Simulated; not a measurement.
# LiPS3: a trial structure relaxed, part 3 of 3

Where does LiPS3 go from the start given, V3AsC type (Cmcm, No. 63)?

DFT PBE, scalar-relativistic, plane waves, PAW.

## (4) The relaxation

Input file input.yaml:

```yaml
crystal:
  lattice:
    - [1.579146626, -6.0027930441, 0.0]
    - [1.579146626, 6.0027930441, 0.0]
    - [0.0, 0.0, 8.8158236945]
  atoms:
    - { symbol: Li, position: [0.2253849963, 0.7746150037, 0.25] }
    - { symbol: Li, position: [0.7746150037, 0.2253849963, 0.75] }
    - { symbol: P, position: [0.5, 0.5, 0.0] }
    - { symbol: P, position: [0.5, 0.5, 0.5] }
    - { symbol: S, position: [0.8694499345, 0.1305500655, 0.0455487008] }
    - { symbol: S, position: [0.1305500655, 0.8694499345, 0.5455487008] }
    - { symbol: S, position: [0.1305500655, 0.8694499345, 0.9544512992] }
    - { symbol: S, position: [0.8694499345, 0.1305500655, 0.4544512992] }
    - { symbol: S, position: [0.5667841851, 0.4332158149, 0.25] }
    - { symbol: S, position: [0.4332158149, 0.5667841851, 0.75] }
basis:
  ecutwfc: 420
kpoints:
  mp_grid: { grid: [12, 12, 4] }
hamiltonian:
  xc: pbe
scf:
  occupations: { method: gaussian, width: 0.1 }
output:
  forces: true
  stress: true
  eigenvalues: true
relax:
  adjacent_minimum: "off"
  f_tol: 0.01
  max_steps: 80
  cell: { stress_tol: 0.05 }
```

The run is started by

```bash
dft run input.yaml --threads 1 --pin off --max-ram 2560MiB --backend cpu --events-out ev --progress --plain --runs-dir out
```

Standard output:

```text
Warning: RAYON_NUM_THREADS=1 ignored (pool sized by the plan → 1); use --threads N
Engine: dft, aarch64-unknown-linux-gnu
Pseudopotentials: kind: paw
Pseudopotential: Li, paw, valence charge 3, recommended cutoff 420 eV (normal), Li.paw
Pseudopotential: P, paw, valence charge 5, recommended cutoff 420 eV (normal), P.paw
Pseudopotential: S, paw, valence charge 6, recommended cutoff 420 eV (normal), S.paw
Functional definition: PBE
  parameter kappa = 0.804
  parameter beta = 0.06672455060314922
  exchange = pbe_x(kappa = kappa, mu = beta*pi^2/3)
  correlation = pbe_c(beta = beta)
Crystal: 10 atoms, lattice volume = 167.136 Å³
Basis set: ecut = 420 eV, 3265 PW (Γ), exchange–correlation on 90×90×120 points (8 copies of the dense FFT grid, shifted against one another)
Bands: 36, of which v1, the nominal top of the filled ones, is band 26 counted from 1 (25 counted from 0)
Symmetry: 8 space group operations
Space group: Cmcm (ITA 63), of the structure as read, at distance tolerance 5.5e-5 Å
k-points: 129 of 576
Non-local potential: Li, projectors of the file, l = 0: 3, l = 1: 2, l = 2: 1
Non-local potential: P, projectors of the file, l = 0: 2, l = 1: 2, l = 2: 2
Non-local potential: S, projectors of the file, l = 0: 2, l = 1: 2, l = 2: 2
PAW form: soft (Blöchl's): semilocal exchange-correlation on the pseudo side does not see the compensation charge
PAW one-centre angular grid: Li, 110 points (default); XC on 64 Gauss nodes
PAW one-centre angular grid: P, 110 points (default); XC on 64 Gauss nodes
PAW one-centre angular grid: S, 110 points (default); XC on 64 Gauss nodes
Initial density: superposition of atomic densities (neutral atoms: chi_scale 0, normalization atom), corrected by the library's trained network
Initial wavefunctions: pseudopotential atomic-orbital guess
Functional: x = pbe(κ = 0.804, μ = 0.2195149727645171), c = pbe(β = 0.06672455060314922)
SCF iter   1: F=—  HF=-7335.704442 eV  |F-HF|=—  |Δ(HF+E_count)|=         —  Δρ=3.78e-3  dr2=4.45e-2  ethr=1.77e-3  ⟨swp⟩=9.1  Hψ=26597  notcnv=0  defer=115
preconditioner: auto → Kerker (q_TF=auto, 2.246 Å⁻¹)  [metal: Δε(μ)=0.003 eV  Ē_g=9.902 eV  σ=0.100 eV  W_gap=0.02  n_scr=34 (ndim 8)  ℏωp=19.9 eV  f_vac=0.000  D(μ)=3.30/eV (n_scr^D=14)]
SCF iter   2: F=—  HF=-7335.697327 eV  |F-HF|=—  |Δ(HF+E_count)|=   7.12e-3  Δρ=2.09e-3  dr2=1.54e-2  ethr=8.56e-5  ⟨swp⟩=2.0  Hψ=6855  notcnv=0  defer=141
SCF iter   3: F=—  HF=-7335.695882 eV  |F-HF|=—  |Δ(HF+E_count)|=   1.44e-3  Δρ=4.55e-4  dr2=5.18e-4  ethr=2.96e-5  ⟨swp⟩=2.5  Hψ=6702  notcnv=0  defer=141
SCF iter   4: F=—  HF=-7335.695868 eV  |F-HF|=—  |Δ(HF+E_count)|=   1.39e-5  Δρ=1.36e-4  dr2=9.25e-5  ethr=9.96e-7  ⟨swp⟩=2.6  Hψ=6895  notcnv=0  defer=141
SCF iter   5: F=—  HF=-7335.695901 eV  |F-HF|=—  |Δ(HF+E_count)|=   3.31e-5  Δρ=4.40e-5  dr2=5.43e-6  ethr=1.78e-7  ⟨swp⟩=2.4  Hψ=6646  notcnv=0  defer=141
SCF iter   6: F=—  HF=-7335.695903 eV  |F-HF|=—  |Δ(HF+E_count)|=   1.79e-6  Δρ=1.07e-5  dr2=3.99e-7  ethr=1.04e-8  ⟨swp⟩=2.8  Hψ=7861  notcnv=0  defer=141
SCF iter   7: F=-7335.695903 eV  HF=-7335.695903 eV  |F-HF|=2.30e-8  |Δ(HF+E_count)|=   1.04e-7  Δρ=3.38e-6  dr2=4.97e-8  ethr=1.92e-10  ⟨swp⟩=11.5  Hψ=23348  notcnv=0
SCF 1 converged in 7 iterations: F = -7335.695903 eV  dr2 = 4.97e-8
relax step   1: F+E_penalty+E_count = -7335.69590291 eV  Δ(F+E_penalty+E_count) = +0.000e0 eV  max|allowed force component| = 6.030e-2 eV/Å  Δτ_max = 0.0000 Å  P = +0.034 GPa  Ω = 167.136 Å³  (7 SCF iters, dr2 threshold 1.00e-7 eV, accepted)
Crystal: 10 atoms, lattice volume = 167.081 Å³
Basis set: ecut = 420 eV, 3281 PW (Γ), exchange–correlation on 90×90×120 points (8 copies of the dense FFT grid, shifted against one another)
Initial density: handed on by an earlier stage of this run
Initial wavefunctions: those handed on with the density
iter 1 solved again at ethr=1.82e-6 eV; its pass at ethr=3.10e-3 eV (dr2=9.46e-4 eV) is discarded
SCF iter   1: F=—  HF=-7335.695592 eV  |F-HF|=—  |Δ(HF+E_count)|=         —  Δρ=8.22e-4  dr2=9.52e-4  ethr=1.82e-6  ⟨swp⟩=3.1  Hψ=23158  notcnv=0
preconditioner: auto → Kerker (q_TF=auto, 2.246 Å⁻¹)  [metal: Δε(μ)=0.005 eV  Ē_g=9.907 eV  σ=0.100 eV  W_gap=0.03  n_scr=34 (ndim 8)  ℏωp=19.9 eV  f_vac=0.000  D(μ)=3.23/eV (n_scr^D=14)]
SCF iter   2: F=—  HF=-7335.695466 eV  |F-HF|=—  |Δ(HF+E_count)|=   1.26e-4  Δρ=4.59e-4  dr2=3.16e-4  ethr=1.82e-6  ⟨swp⟩=1.2  Hψ=4859  notcnv=0
SCF iter   3: F=—  HF=-7335.695406 eV  |F-HF|=—  |Δ(HF+E_count)|=   5.93e-5  Δρ=6.01e-5  dr2=1.16e-5  ethr=6.07e-7  ⟨swp⟩=2.4  Hψ=7241  notcnv=0
SCF iter   4: F=—  HF=-7335.695473 eV  |F-HF|=—  |Δ(HF+E_count)|=   6.70e-5  Δρ=1.82e-5  dr2=1.64e-6  ethr=2.23e-8  ⟨swp⟩=2.5  Hψ=7821  notcnv=0
iter 5 did not close the SCF: its close was put off for the readings that it lacked (scf_convergence_deferred on its scf_iter line)
SCF iter   5: F=-7335.695473 eV  HF=-7335.695473 eV  |F-HF|=1.96e-8  |Δ(HF+E_count)|=   7.75e-8  Δρ=6.67e-6  dr2=1.86e-7  ethr=3.15e-9  ⟨swp⟩=2.5  Hψ=7137  notcnv=0
SCF iter   6: F=-7335.695473 eV  HF=-7335.695473 eV  |F-HF|=4.91e-10  |Δ(HF+E_count)|=   2.58e-8  Δρ=1.76e-6  dr2=9.07e-9  ethr=3.57e-10  ⟨swp⟩=5.0  Hψ=21920  notcnv=0
SCF 2 converged in 6 iterations: F = -7335.695473 eV  dr2 = 9.07e-9
relax step   2: F+E_penalty+E_count = -7335.69547323 eV  Δ(F+E_penalty+E_count) = +4.297e-4 eV  max|allowed force component| = 6.120e-2 eV/Å  Δτ_max = 0.0133 Å  P = -0.008 GPa  Ω = 167.081 Å³  energy of the carried Pulay correction = +3.165e-6 eV  (6 SCF iters, dr2 threshold 2.27e-7 eV, rejected (line search))
Crystal: 10 atoms, lattice volume = 167.078 Å³
iter 1 solved again at ethr=5.69e-7 eV; its pass at ethr=3.10e-3 eV (dr2=2.96e-4 eV) is discarded
SCF iter   1: F=—  HF=-7335.696791 eV  |F-HF|=—  |Δ(HF+E_count)|=         —  Δρ=4.71e-4  dr2=2.98e-4  ethr=5.69e-7  ⟨swp⟩=3.1  Hψ=23056  notcnv=0
preconditioner: auto → Kerker (q_TF=auto, 2.246 Å⁻¹)  [metal: Δε(μ)=0.014 eV  Ē_g=9.906 eV  σ=0.100 eV  W_gap=0.08  n_scr=34 (ndim 8)  ℏωp=19.9 eV  f_vac=0.000  D(μ)=3.30/eV (n_scr^D=14)]
SCF iter   2: F=—  HF=-7335.696751 eV  |F-HF|=—  |Δ(HF+E_count)|=   3.99e-5  Δρ=2.71e-4  dr2=1.12e-4  ethr=5.69e-7  ⟨swp⟩=1.0  Hψ=4645  notcnv=0
SCF iter   3: F=—  HF=-7335.696731 eV  |F-HF|=—  |Δ(HF+E_count)|=   1.99e-5  Δρ=4.40e-5  dr2=4.88e-6  ethr=2.15e-7  ⟨swp⟩=2.4  Hψ=7070  notcnv=0
SCF iter   4: F=—  HF=-7335.696782 eV  |F-HF|=—  |Δ(HF+E_count)|=   5.12e-5  Δρ=2.32e-5  dr2=1.42e-6  ethr=9.38e-9  ⟨swp⟩=2.0  Hψ=8002  notcnv=0
SCF iter   5: F=—  HF=-7335.696782 eV  |F-HF|=—  |Δ(HF+E_count)|=   3.67e-7  Δρ=6.84e-6  dr2=1.64e-7  ethr=2.73e-9  ⟨swp⟩=2.3  Hψ=6550  notcnv=0
SCF iter   6: F=—  HF=-7335.696782 eV  |F-HF|=—  |Δ(HF+E_count)|=  8.52e-10  Δρ=1.34e-6  dr2=5.08e-9  ethr=3.15e-10  ⟨swp⟩=2.1  Hψ=6935  notcnv=0
SCF iter   7: F=—  HF=-7335.696782 eV  |F-HF|=—  |Δ(HF+E_count)|=   2.08e-9  Δρ=2.67e-7  dr2=1.63e-10  ethr=9.77e-12  ⟨swp⟩=2.1  Hψ=8082  notcnv=0
SCF iter   8: F=-7335.696782 eV  HF=-7335.696782 eV  |F-HF|=6.37e-12  |Δ(HF+E_count)|=  1.06e-10  Δρ=6.77e-8  dr2=1.05e-11  ethr=1.00e-12  ⟨swp⟩=6.4  Hψ=19181  notcnv=0
SCF 3 converged in 8 iterations: F = -7335.696782 eV  dr2 = 1.05e-11
relax step   3: F+E_penalty+E_count = -7335.69678189 eV  Δ(F+E_penalty+E_count) = -8.790e-4 eV  max|allowed force component| = 8.605e-3 eV/Å  Δτ_max = 0.0057 Å  P = +0.005 GPa  Ω = 167.078 Å³  energy of the carried Pulay correction = +3.335e-6 eV  (8 SCF iters, accepted)
[... 13 lines left out ...]
relax step   4: F+E_penalty+E_count = -7335.69700748 eV  Δ(F+E_penalty+E_count) = -2.256e-4 eV  max|allowed force component| = 4.735e-3 eV/Å  Δτ_max = 0.0012 Å  P = -0.004 GPa  Ω = 167.027 Å³  energy of the carried Pulay correction = +6.317e-6 eV  (6 SCF iters, dr2 threshold 5.10e-8 eV, accepted)
[... 11 lines left out ...]
relax step   5: F+E_penalty+E_count = -7335.69728525 eV  Δ(F+E_penalty+E_count) = -2.778e-4 eV  max|allowed force component| = 8.255e-3 eV/Å  Δτ_max = 0.0049 Å  P = -0.010 GPa  Ω = 166.975 Å³  energy of the carried Pulay correction = +9.305e-6 eV  (6 SCF iters, dr2 threshold 2.79e-8 eV, accepted)
[... 12 lines left out ...]
relax step   6: F+E_penalty+E_count = -7335.69734040 eV  Δ(F+E_penalty+E_count) = -5.515e-5 eV  max|allowed force component| = 3.883e-3 eV/Å  Δτ_max = 0.0045 Å  P = -0.009 GPa  Ω = 166.993 Å³  energy of the carried Pulay correction = +8.263e-6 eV  (8 SCF iters, accepted)
Initial wavefunctions: pseudopotential atomic-orbital guess (no wavefunctions were taken with the density)
iter 1 solved again at ethr=8.69e-7 eV; its pass at ethr=3.10e-3 eV (dr2=4.52e-4 eV) is discarded
SCF iter   1: F=—  HF=-7335.697265 eV  |F-HF|=—  |Δ(HF+E_count)|=         —  Δρ=9.75e-6  dr2=1.45e-8  ethr=8.69e-7  ⟨swp⟩=3.8  Hψ=38871  notcnv=0
eigensolver tolerance schedule: the retry pair's looser diagonalisation over-reported the residual by 31075.89 of it (diagonalisation noise at an unbounded share of the residual, at the tolerance the schedule requests for it); recorded, not acted on — ethr = c·dr2/N_el stays at c = 1.0e-1
preconditioner: auto → Kerker (q_TF=auto, 2.246 Å⁻¹)  [metal: Δε(μ)=0.007 eV  Ē_g=9.904 eV  σ=0.100 eV  W_gap=0.04  n_scr=34 (ndim 8)  ℏωp=19.9 eV  f_vac=0.000  D(μ)=3.09/eV (n_scr^D=14)]
SCF iter   2: F=—  HF=-7335.697333 eV  |F-HF|=—  |Δ(HF+E_count)|=   6.84e-5  Δρ=4.94e-6  dr2=2.88e-9  ethr=2.80e-11  ⟨swp⟩=4.2  Hψ=12931  notcnv=0
SCF iter   3: F=—  HF=-7335.697333 eV  |F-HF|=—  |Δ(HF+E_count)|=   3.45e-7  Δρ=2.79e-6  dr2=1.01e-9  ethr=5.54e-12  ⟨swp⟩=1.2  Hψ=4742  notcnv=0
iter 4 did not close the SCF: its close was put off for the readings that it lacked (scf_convergence_deferred on its scf_iter line)
SCF iter   4: F=-7335.697334 eV  HF=-7335.697334 eV  |F-HF|=5.46e-12  |Δ(HF+E_count)|=   1.59e-7  Δρ=8.85e-8  dr2=1.31e-11  ethr=1.94e-12  ⟨swp⟩=2.0  Hψ=8009  notcnv=0
iter 5 did not close the SCF: its close was put off for the readings that it lacked (scf_convergence_deferred on its scf_iter line)
SCF iter   5: F=-7335.697334 eV  HF=-7335.697334 eV  |F-HF|=9.09e-13  |Δ(HF+E_count)|=  1.00e-11  Δρ=3.17e-8  dr2=3.41e-12  ethr=1.00e-12  ⟨swp⟩=1.0  Hψ=4648  notcnv=0
iter 6 did not close the SCF: its close was put off for the readings that it lacked (scf_convergence_deferred on its scf_iter line)
SCF iter   6: F=-7335.697334 eV  HF=-7335.697334 eV  |F-HF|=1.82e-12  |Δ(HF+E_count)|=  1.82e-12  Δρ=1.96e-8  dr2=1.07e-12  ethr=1.00e-12  ⟨swp⟩=1.0  Hψ=4648  notcnv=0
iter 7 did not close the SCF: its close was put off for the readings that it lacked (scf_convergence_deferred on its scf_iter line)
SCF iter   7: F=-7335.697334 eV  HF=-7335.697334 eV  |F-HF|=1.82e-12  |Δ(HF+E_count)|=    0.00e0  Δρ=7.49e-9  dr2=1.07e-13  ethr=1.00e-12  ⟨swp⟩=1.0  Hψ=4649  notcnv=0
SCF iter   8: F=-7335.697334 eV  HF=-7335.697334 eV  |F-HF|=0.00e0  |Δ(HF+E_count)|=  1.82e-12  Δρ=2.39e-9  dr2=1.25e-14  ethr=1.00e-12  ⟨swp⟩=3.4  Hψ=15438  notcnv=0
SCF 7 converged in 8 iterations: F = -7335.697334 eV  dr2 = 1.25e-14
relax step   7: F+E_penalty+E_count = -7335.69733358 eV  Δ(F+E_penalty+E_count) = +6.818e-6 eV  max|allowed force component| = 3.879e-3 eV/Å  Δτ_max = 0.0000 Å  P = -0.009 GPa  Ω = 166.993 Å³  stress off target by 2.48e-2 GPa  SCF on the basis re-selected at this cell (its energy is not comparable with the rows above)  (8 SCF iters)
basis re-selected at this cell: Δ(F+E_penalty+E_count) = +6.818e-6 eV, ΔP = -0.000 GPa vs the last step (what re-selecting the basis moved, of the pressure what is left beyond the Pulay correction that the steps carried, after the strain that the cell walked since its last selection, with what the two solves' SCF thresholds leave and, on support functions, any second-order correction that the steps lacked; it is no measure of the basis error at this ecutwfc). This SCF's stress stands 2.48e-2 GPa from its target on what of the cell is left free (relax.cell.stress_tol is 5.00e-2 GPa) and its largest allowed force component is 3.88e-3 eV/Å (relax.f_tol is 1.00e-2 eV/Å): within both
SCF converged after 8 iterations
Free energy (F): -7335.697334 eV
Harris-Foulkes:  -7335.697334 eV  (|F-HF|=0.00e0)
Internal energy: -7335.681882 eV  (E = F + TS)
E sigma→0 (E₀):  -7335.689608 eV
Entropy (-TS):   -0.015452 eV (-1.545 meV/atom)
Fermi energy:    6.716800 eV
--- Per-component energies (eV) ---
  E_band       = -136.833919
  E_kinetic    = 830.622989
  E_local      = -1020.561307  (includes V_loc(G=0)·N_el)
  E_nonlocal   = 168.739945
  E_hartree    = 315.531108
  E_xc         = -729.262978
  E_vxc        = -677.153273  (∫ρ·V_xc dr)
  E_paw        = -4781.371624  (= ΣΔE_a)
  E_vpaw       = -69.544540  (= ΣTr[D̂ρ^β])
  E_aug_tail   = 0.000051  (compensation charges beyond the density's cutoff)
  E_ewald      = -2119.380067
  E_smearing   = -0.015452  (= −TS)
  E_closure    = 0.000000  (closes the sum)
  Σ components = -7335.697334   (vs F -7335.697334, Δ=0.00e0)
--- Forces (eV/Å), atoms counted from 1 ---
  atom   1  Li     0.00000000     0.00377748     0.00000000
  atom   2  Li     0.00000000    -0.00377748     0.00000000
  atom   3  P     -0.00000000     0.00000000     0.00000000
  atom   4  P     -0.00000000     0.00000000    -0.00000000
  atom   5  S      0.00000000    -0.00387860    -0.00338809
  atom   6  S      0.00000000     0.00387860    -0.00338809
  atom   7  S      0.00000000     0.00387860     0.00338809
  atom   8  S      0.00000000    -0.00387860     0.00338809
  atom   9  S      0.00000000    -0.00280096     0.00000000
  atom  10  S      0.00000000     0.00280096     0.00000000
  max |Σ_I F_I| component: 4.16e-17 eV/Å
--- Stress (GPa, compression-positive) ---
       -0.006177       0.000000       0.000000
        0.000000      -0.024790       0.000000
        0.000000       0.000000       0.004583
  P = ⅓ Tr σ = -0.0088 GPa (-0.088 kbar)
--- Band table (eV; the first three rows and the last of 129) ---
  k-point 0: bands = ["-39.1131", "-39.1131", "-9.8058", "-9.1966", "-6.9453", "-6.4676", "-6.4243", "-5.4384", "-2.3828", "-1.9480", "-0.5498", "2.3571", "2.5659", "2.9698", "3.0098", "3.0302", "3.3363", "3.8679", "4.9804", "5.4107", "5.4122", "5.4263", "5.5782", "6.1878", "6.4837", "6.6515", "7.2760", "7.9803", "8.5174", "10.5099", "10.5854", "10.9593", "11.0933", "11.2417", "11.3086", "11.9631"]
  k-point 1: bands = ["-39.1131", "-39.1131", "-9.7372", "-9.3160", "-6.8062", "-6.4744", "-6.3556", "-5.5963", "-2.3930", "-2.1654", "-0.0852", "1.8168", "2.6604", "2.7837", "3.0698", "3.2853", "3.7096", "4.0884", "4.7087", "5.2169", "5.3218", "5.4363", "5.5534", "5.7662", "6.7497", "6.8738", "7.1916", "7.4072", "9.4414", "10.5410", "10.6328", "10.7603", "11.0976", "11.1972", "11.4174", "11.8990"]
  k-point 2: bands = ["-39.1131", "-39.1131", "-9.5498", "-9.5498", "-6.6055", "-6.6055", "-5.9925", "-5.9925", "-2.3617", "-2.3617", "0.7992", "0.7992", "3.0804", "3.0804", "3.1719", "3.1719", "3.7457", "3.7457", "5.0090", "5.0090", "5.3129", "5.3129", "5.4944", "5.4944", "6.9774", "6.9774", "7.1254", "7.1254", "10.1851", "10.1851", "10.7653", "10.7653", "11.1281", "11.1281", "11.6699", "11.6699"]
  k-point 128: bands = ["-39.1131", "-39.1131", "-9.4446", "-9.4446", "-6.9971", "-6.9971", "-5.9691", "-5.9691", "-1.5862", "-1.5862", "1.0786", "1.0786", "2.2075", "2.2075", "3.0880", "3.0880", "3.1397", "3.1397", "5.1467", "5.1467", "5.5723", "5.5723", "5.7722", "5.7722", "6.9698", "6.9698", "7.3875", "7.3875", "10.0340", "10.0340", "10.4975", "10.4975", "10.7333", "10.7333", "11.2357", "11.2357"]
--- Relaxed structure (6 steps of the walk, 5 accepted, 1 SCFs on fresh bases) ---
  F+E_penalty+E_count = -7335.69733358 eV   max|allowed force component| = 3.879e-3 eV/Å   (the final SCF, on the basis selected at the relaxed cell)
  cell:  # Å, volume = 166.9930 Å³
    - [1.585043713889875, -6.003739454381649, 0.0]
    - [1.585043713889875, 6.003739454381649, 0.0]
    - [0.0, 0.0, 8.77415377350927]
  atoms:
    - { symbol: Li, position: [0.22417524950732692, 0.7758247504926733, 0.25] }
    - { symbol: Li, position: [0.7758247504926733, 0.22417524950732692, 0.7500000000000001] }
    - { symbol: P, position: [0.5000000000000001, 0.5000000000000001, 7.379018978080842e-21] }
    - { symbol: P, position: [0.5000000000000001, 0.5000000000000001, 0.5] }
    - { symbol: S, position: [0.8694112867294355, 0.1305887132705647, 0.046236291134203564] }
    - { symbol: S, position: [0.1305887132705647, 0.8694112867294355, 0.5462362911342035] }
    - { symbol: S, position: [0.1305887132705647, 0.8694112867294355, 0.9537637088657968] }
    - { symbol: S, position: [0.8694112867294355, 0.1305887132705647, 0.4537637088657965] }
    - { symbol: S, position: [0.5661227925864365, 0.4338772074135637, 0.25] }
    - { symbol: S, position: [0.4338772074135637, 0.5661227925864365, 0.7500000000000001] }
```

Wall time 6.1 min (1 thread of Arm Neoverse V1, shared host); peak memory 0.85 GiB.

Step by step:

```
step  energy from step 1 (eV/cell)  largest force component (eV/Å)  pressure (GPa)  volume (Å³)
   1                        0.0000                          0.0603            0.03       167.14
   2                        0.0004                          0.0612           -0.01       167.08
   3                       -0.0009                          0.0086            0.01       167.08
   4                       -0.0011                          0.0047            0.00       167.03
   5                       -0.0014                          0.0083           -0.01       166.97
   6                       -0.0014                          0.0039           -0.01       166.99
   7                       -0.0014                          0.0039           -0.01       166.99
```

Step 1 is the start. Step 7 repeats the geometry before it on a plane-wave basis chosen anew for that cell, so its energy need not be comparable with the rows above. Step 2 was tried and not accepted.

Lengths and angles in the start's conventional setting:

|  | before | after | change |
| --- | --- | --- | --- |
| a (Å) | 3.158 | 3.170 | +0.4 % |
| b (Å) | 12.006 | 12.007 | 0.0 % |
| c (Å) | 8.816 | 8.774 | -0.5 % |
| volume (Å³/atom) | 16.71 | 16.70 | -0.1 % |
| shortest distance (Å) | 2.261 | 2.266 | +0.2 % |
| space group (0.01 Å) | Cmcm | Cmcm | same |

The run keeps the 8 symmetry operations of the start, so it could not have lowered the symmetry.

## (5) Results

What follows sums up all 3 parts. Changes of volume or cell count from the first structure of part 1.

Formation energies count from the elements, computed with the same settings in runs not shown here.

```
                          quantity                                                                       value
               cell (conventional)  a = 3.170 Å, b = 12.007 Å, c = 8.774 Å, α = 90.00°, β = 90.00°, γ = 90.00°
                       space group                                                               Cmcm (No. 63)
                            volume                                                               16.70 Å³/atom
                   gap on the mesh                                                                none (metal)
formation energy from the elements                                                              -0.261 eV/atom
```

**Reading.** The space group stayed Cmcm, and from the first guess the volume went from 19.57 to 16.70 Å³/atom. With -0.26 eV/atom it lies under the elements, which doesn't yet make it stable against other compounds of them. Spin polarisation is off in the runs that give these values; a magnetic solution could lie lower.
